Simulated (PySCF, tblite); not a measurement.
**C₆H₈AsN: geometry, infrared bands and NMR shifts**

What infrared bands and NMR shifts should C₆H₈AsN (`[H]/N=C(/C[AsH2])C(=C)C#C`) show?

The runs use tblite 0.8.0 and PySCF 2.14.0, with density-fitted response routines of our own; the level of theory stands in each step. All values are computed, except where a source is named. Atoms count from 0, in the outputs and in this text.

### 1 The molecule as given

16 atoms, charge 0, multiplicity 1; geometry from: force field or distance geometry start.

Bonds of the start (Å): C0–C1 1.20, C1–C2 1.47, C2–C3 1.32, C2–C4 1.45, C4–N5 1.29, C4–C6 1.49, C6–As7 1.97, C0–H8 1.07, C3–H9 1.07, C3–H10 1.08, N5–H11 1.04, C6–H12 1.12, C6–H13 1.11, As7–H14 1.54, As7–H15 1.58.

### 2 Relaxing the molecule with GFN2-xTB

Job settings and geometry (Å):

```
{"job": {"kind": "relax", "xc": "GFN2-xTB", "basis": "xTB"}, "charge": 0, "multiplicity": 1}
C     -3.111100     1.501700     0.580800
C     -2.216500     0.772200     0.264700
C     -1.121900    -0.131100    -0.112600
C     -1.509000    -1.239700    -0.713000
C      0.267800     0.212700     0.145600
N      0.505300     1.343400     0.721200
C      1.371900    -0.705300    -0.268700
As     3.044600     0.177900     0.282100
H     -3.912800     2.155300     0.840100
H     -2.546300    -1.459300    -0.866700
H     -0.789400    -1.978200    -1.033400
H     -0.229200     2.018700     1.025900
H      1.289000    -0.741900    -1.382200
H      1.235200    -1.709500     0.172600
H      3.928800     0.637400    -0.892800
H      3.786100    -0.845500     1.224900
```

Run with:

```console
$ OMP_NUM_THREADS=1 python probes_run.py task.json out
```

This one command runs all jobs of the session in turn.

Output:

```text
step      E/eV     max force
  0    -599.48465    3.192
  1    -599.77950    3.145
  2    -600.06316    3.955
  3    -600.25222    2.457
  4    -600.40704    1.130
  5    -600.51590    0.964
  6    -600.60163    1.005
  7    -600.67309    0.771
  8    -600.69960    0.460
  9    -600.71794    0.385
 10    -600.73250    0.400
 11    -600.74582    0.250
 12    -600.75429    0.250
 13    -600.76057    0.218
 14    -600.76746    0.294
 15    -600.77507    0.273
 16    -600.78098    0.160
 17    -600.78407    0.115
 18    -600.78566    0.092
 19    -600.78704    0.106
 20    -600.78844    0.106
 21    -600.78994    0.113
 22    -600.79177    0.135
 23    -600.79398    0.142
 24    -600.79613    0.126
 25    -600.79774    0.115
 26    -600.79895    0.093
 27    -600.80016    0.110
 28    -600.80136    0.096
 29    -600.80235    0.072
 30    -600.80318    0.080
 31    -600.80402    0.072
 32    -600.80494    0.080
 33    -600.80584    0.086
 34    -600.80664    0.098
 35    -600.80741    0.093
 36    -600.80834    0.085
 37    -600.80956    0.090
 38    -600.81105    0.108
 39    -600.81270    0.119
 40    -600.81462    0.139
 41    -600.81735    0.195
 42    -600.82185    0.217
 43    -600.82939    0.351
 44    -600.84132    0.486
 45    -600.85776    0.469
 46    -600.87205    0.299
 47    -600.87094    0.527
 48    -600.89172    0.177
 49    -600.89839    0.142
 50    -600.90625    0.148
 51    -600.90844    0.106
 52    -600.91045    0.094
 53    -600.91142    0.071
 54    -600.91199    0.049
 55    -600.91252    0.065
 56    -600.91311    0.088
 57    -600.91378    0.107
 58    -600.91446    0.082
 59    -600.91493    0.052
 60    -600.91516    0.040
 61    -600.91537    0.041
 62    -600.91573    0.062
 63    -600.91619    0.060
 64    -600.91663    0.060
 65    -600.91698    0.058
 66    -600.91732    0.060
 67    -600.91770    0.057
 68    -600.91812    0.059
 69    -600.91848    0.055
 70    -600.91875    0.037
 71    -600.91898    0.035
 72    -600.91921    0.044
 73    -600.91948    0.065
 74    -600.91980    0.067
 75    -600.92013    0.051
 76    -600.92039    0.043
 77    -600.92053    0.024
 78    -600.92062    0.023
 79    -600.92071    0.027
 80    -600.92084    0.038
 81    -600.92098    0.042
 82    -600.92109    0.038
 83    -600.92116    0.027
 84    -600.92121    0.015
 85    -600.92124    0.012
 86    -600.92125    0.010
```

The steps of the relaxation: (not every step is listed)

```tsv
step	energy from step 0 (eV)	largest force (eV/Å)
0	0.0000	3.1922
1	-0.2948	3.1454
2	-0.5785	3.9551
3	-0.7676	2.4567
4	-0.9224	1.1303
5	-1.0312	0.9637
6	-1.1170	1.0047
7	-1.1884	0.7714
8	-1.2150	0.4599
15	-1.2904	0.2734
22	-1.3071	0.1346
29	-1.3177	0.0716
36	-1.3237	0.0852
43	-1.3447	0.3505
50	-1.4216	0.1480
57	-1.4291	0.1072
64	-1.4320	0.0604
71	-1.4343	0.0351
78	-1.4360	0.0233
81	-1.4363	0.0423
82	-1.4364	0.0378
83	-1.4365	0.0267
84	-1.4366	0.0153
85	-1.4366	0.0120
86	-1.4366	0.0097
```

Distances of close pairs at the start and the end, largest changes first:

```tsv
bond	before (Å)	after (Å)	change (Å)
As7–H15	1.577	1.519	-0.057
C1–C2	1.468	1.420	-0.048
As7–H14	1.541	1.494	-0.047
C2–C4	1.455	1.482	+0.028
C6–H12	1.117	1.093	-0.025
N5–H11	1.043	1.020	-0.024
C4–N5	1.291	1.267	-0.023
C2–C3	1.319	1.337	+0.018
```

The final coordinates are the input of the step that follows.

### 3 Vibrational analysis with GFN2-xTB

Job settings and geometry (Å):

```
{"job": {"kind": "ir", "xc": "GFN2-xTB", "basis": "xTB"}, "charge": 0, "multiplicity": 1}
C     -2.961351     1.573879     0.592626
C     -2.159479     0.758360     0.226608
C     -1.152964    -0.164299    -0.164013
C     -1.474803    -1.300107    -0.791579
C      0.237650     0.228964     0.165373
N      0.572218     1.368091     0.609138
C      1.350488    -0.745237    -0.014012
As     2.965052     0.146210     0.723745
H     -3.686811     2.266480     0.901160
H     -2.499965    -1.538829    -1.021460
H     -0.731571    -2.015035    -1.098510
H     -0.193082     2.030164     0.733308
H      1.474839    -0.999410    -1.069379
H      1.133902    -1.670722     0.528319
H      3.209366     0.974312    -0.495333
H      3.908911    -0.903878     0.162600
```

Output:

```text
mode    cm-1     km/mol
  1      32.2      0.36
  2      79.7      0.75
  3     100.7      0.95
  4     183.1     11.37
  5     211.4      4.00
  6     220.6      3.65
  7     242.0      0.69
  8     349.8      1.49
  9     377.7      4.91
 10     432.4      4.16
 11     537.7     15.33
 12     560.7      8.91
 13     608.6     19.29
 14     637.0     37.15
 15     670.4     13.84
 16     689.3     13.12
 17     716.5      2.25
 18     724.3     37.68
 19     825.0     98.49
 20     837.4     29.07
 21     883.7      3.76
 22     902.8     38.44
 23     920.9     11.75
 24    1018.3    160.51
 25    1032.0     23.09
 26    1073.7      8.91
 27    1161.9     46.16
 28    1209.2     14.02
 29    1334.8    105.91
 30    1392.0      4.53
 31    1419.1      6.95
 32    1635.7      6.10
 33    1670.4    108.06
 34    1830.5    841.23
 35    1978.7    653.57
 36    2250.2      1.74
 37    2922.7     36.70
 38    2941.8     16.88
 39    3108.4     10.44
 40    3138.7     21.14
 41    3318.1      6.64
 42    3392.8      5.93
```

The strongest bands and the atoms that carry them (share of the mass-weighted mode):

```tsv
cm⁻¹	km/mol	atoms
825	98.5	H14 20 %, C4 15 %, C6 14 %, H15 11 %
903	38.4	H9 29 %, H11 27 %, H10 18 %, C3 13 %
1018	160.5	H15 49 %, H14 49 %
1162	46.2	H13 38 %, C6 24 %, H12 17 %, H11 14 %
1335	105.9	C4 40 %, H11 24 %, C2 14 %
1670	108.1	C4 59 %, N5 37 %
1830	841.2	H15 98 %
1979	653.6	H14 98 %
```

### 4 NMR shieldings: PBE0/pcSseg-1

Settings changed since step 3:

```diff
@@ -1,2 +1,2 @@
-{"job": {"kind": "ir", "xc": "GFN2-xTB", "basis": "xTB"}, "charge": 0, "multiplicity": 1}
+{"job": {"kind": "nmr", "xc": "PBE0", "basis": "pcSseg-1"}, "charge": 0, "multiplicity": 1}
 C     -2.961351     1.573879     0.592626
```

With the program's defaults for keys left out, this is: GIAO PBE0/pcSseg-1 NMR shielding, non-relativistic, gas phase.

Output:

```text
coarse grid: 63312 points
cycle   1  E = -2523.0001658799  dE =  2.818e-01  |g| = 8.135e-01  |ddm| = 4.107e+00
cycle   2  E = -2522.9507122587  dE =  4.945e-02  |g| = 8.199e-01  |ddm| = 1.467e+00
cycle   3  E = -2523.0451961084  dE = -9.448e-02  |g| = 3.320e-01  |ddm| = 1.168e+00
cycle   4  E = -2523.0688685983  dE = -2.367e-02  |g| = 7.960e-02  |ddm| = 3.706e-01
cycle   5  E = -2523.0699597246  dE = -1.091e-03  |g| = 3.243e-02  |ddm| = 9.755e-02
cycle   6  E = -2523.0702147360  dE = -2.550e-04  |g| = 8.940e-03  |ddm| = 2.896e-02
cycle   7  E = -2523.0702322952  dE = -1.756e-05  |g| = 2.923e-03  |ddm| = 1.019e-02
cycle   8  E = -2523.0702344043  dE = -2.109e-06  |g| = 7.645e-04  |ddm| = 3.704e-03
final grid: 134296 points
cycle   9  E = -2523.0702686070  dE =  1.908e-07  |g| = 1.226e-03  |ddm| = 3.277e-03
cycle  10  E = -2523.0702677896  dE =  8.174e-07  |g| = 2.173e-03  |ddm| = 3.258e-03
cycle  11  E = -2523.0702689765  dE = -1.187e-06  |g| = 1.939e-04  |ddm| = 2.056e-03
cycle  12  E = -2523.0702689844  dE = -7.857e-09  |g| = 4.321e-05  |ddm| = 1.959e-04
cycle  13  E = -2523.0702689848  dE = -4.707e-10  |g| = 1.161e-05  |ddm| = 4.730e-05
converged SCF energy = -2523.0702689848

GIAO shielding tensors (ppm)
atom      isotropic    diamagn.    paramagn.     s11        s22        s33       span
  0 C       94.001     258.718    -164.717     29.728     45.964    206.312    176.584
  1 C      102.928     250.642    -147.714      3.143      6.855    298.787    295.644
  2 C       53.241     261.080    -207.839    -47.102     68.039    138.786    185.888
  3 C       49.914     251.587    -201.672    -65.246     52.063    162.926    228.171
  4 C       10.476     253.230    -242.755    -93.193     -7.526    132.146    225.338
  5 N      -89.425     325.067    -414.493   -374.766   -108.954    215.445    590.211
  6 C      159.806     250.895     -91.089    136.580    154.827    188.012     51.432
  7 As    1762.476    2870.501   -1108.026   1661.946   1703.770   1921.711    259.765
  8 H       28.774      33.745      -4.972     24.431     25.167     36.723     12.292
  9 H       25.345      28.489      -3.144     22.687     24.096     29.251      6.564
 10 H       25.446      31.595      -6.149     22.438     23.814     30.084      7.646
 11 H       20.477      33.827     -13.350     13.481     21.170     26.780     13.298
 12 H       28.248      31.117      -2.869     21.486     28.608     34.649     13.163
 13 H       29.310      30.715      -1.406     23.669     29.266     34.995     11.325
 14 H       28.619      28.108       0.511     21.334     24.466     40.055     18.721
 15 H       28.718      27.535       1.183     21.466     24.015     40.672     19.206
```

It took 45 s on 1 thread of Arm Neoverse V1, shared host; peak memory 0.87 GiB.

Shifts follow as δ = σ(reference) − σ, with reference shieldings (ppm) from runs at the same level and on the same kind of geometry: 1H TMS 31.72, 13C TMS 186.9, 15N NH3 267.7, 75As AsH3 1989. The references are single molecules in the gas phase, so shifts against H2O, NH3, PH3, H3PO4 or CFCl3 are not on the usual liquid scales and can be off by tens of ppm. Shifts against hydride references such as AlH4− lie on their own scale. Atoms listed in one row are averaged.

```tsv
atoms	environment	σ (ppm)	δ (ppm)
C4	carbon bonded to 2 C, N	10.5	176.4
C3	carbon bonded to C, 2 H	49.9	137.0
C2	carbon bonded to 3 C	53.2	133.7
C0	carbon bonded to C, H	94.0	92.9
C1	carbon bonded to 2 C	102.9	84.0
C6	carbon bonded to C, As, 2 H	159.8	27.1
H11	hydrogen on a nitrogen bonded to C	20.48	11.24
H9	hydrogen on a carbon bonded to C	25.34	6.37
H10	hydrogen on a carbon bonded to C	25.45	6.27
H14, H15	hydrogen on an arsenic bonded to C	28.67	3.05
H8	hydrogen on a carbon bonded to C	28.77	2.94
H12, H13	hydrogen on a carbon bonded to C, As	28.78	2.94
N5	nitrogen bonded to C, H	-89.4	357.2
As7	arsenic bonded to C, 2 H	1762	226
```

The run also stored atomic charges by several schemes (e):

```tsv
atoms	Mulliken	IAO	Hirshfeld	ESP fit
C0	-0.30	-0.22	-0.09	-0.48
C1	0.40	-0.03	-0.04	0.13
C2	-0.43	-0.04	0.01	-0.19
C3	0.01	-0.27	-0.06	-0.30
C4	0.07	0.19	0.09	0.61
N5	-0.35	-0.43	-0.20	-0.67
C6	-0.35	-0.46	-0.13	-0.33
As7	0.08	0.27	0.12	-0.13
```

Mayer bond orders: C0–C1 2.38, C1–C2 0.99, C2–C3 1.94, C2–C4 0.96, C4–N5 2.05, C4–C6 0.95, C6–As7 0.99.

### 5 What came out

| quantity | value |
| --- | --- |
| strongest single infrared mode (GFN2-xTB) | 1830 cm⁻¹, 841 km/mol |
| zero-point energy (GFN2-xTB) | 70.9 kcal/mol |
| 13C shifts against TMS (PBE0/pcSseg-1) | 176.4, 137.0, 133.7, 92.9, 84.0, 27.1 ppm |
| 1H shifts against TMS (PBE0/pcSseg-1, means over atoms taken as alike) | 11.24, 6.37, 6.27, 3.05, 2.94, 2.94 ppm |
| 15N shifts against NH3 (PBE0/pcSseg-1) | 357.2 ppm |
| 75As shifts against AsH3 (PBE0/pcSseg-1) | 226 ppm |

In words: The optimisation took 86 steps and gained 1.437 eV; among the close pairs (by a distance rule), As7–H15 changed most, from 1.577 to 1.519 Å. No mode is imaginary among the 42: a minimum at this level. The strongest single mode, at 1830 cm⁻¹, moves mainly H15. GFN2-xTB is a fitted tight-binding method: band positions and strengths are rough. Its intensities can rank the bands wrongly. At PBE0/pcSseg-1: The widest tensor belongs to N5: span 590 ppm, with a paramagnetic part of -414 ppm. Spin-orbit coupling is left out, which matters for shieldings and couplings at and beside the heavy atoms.
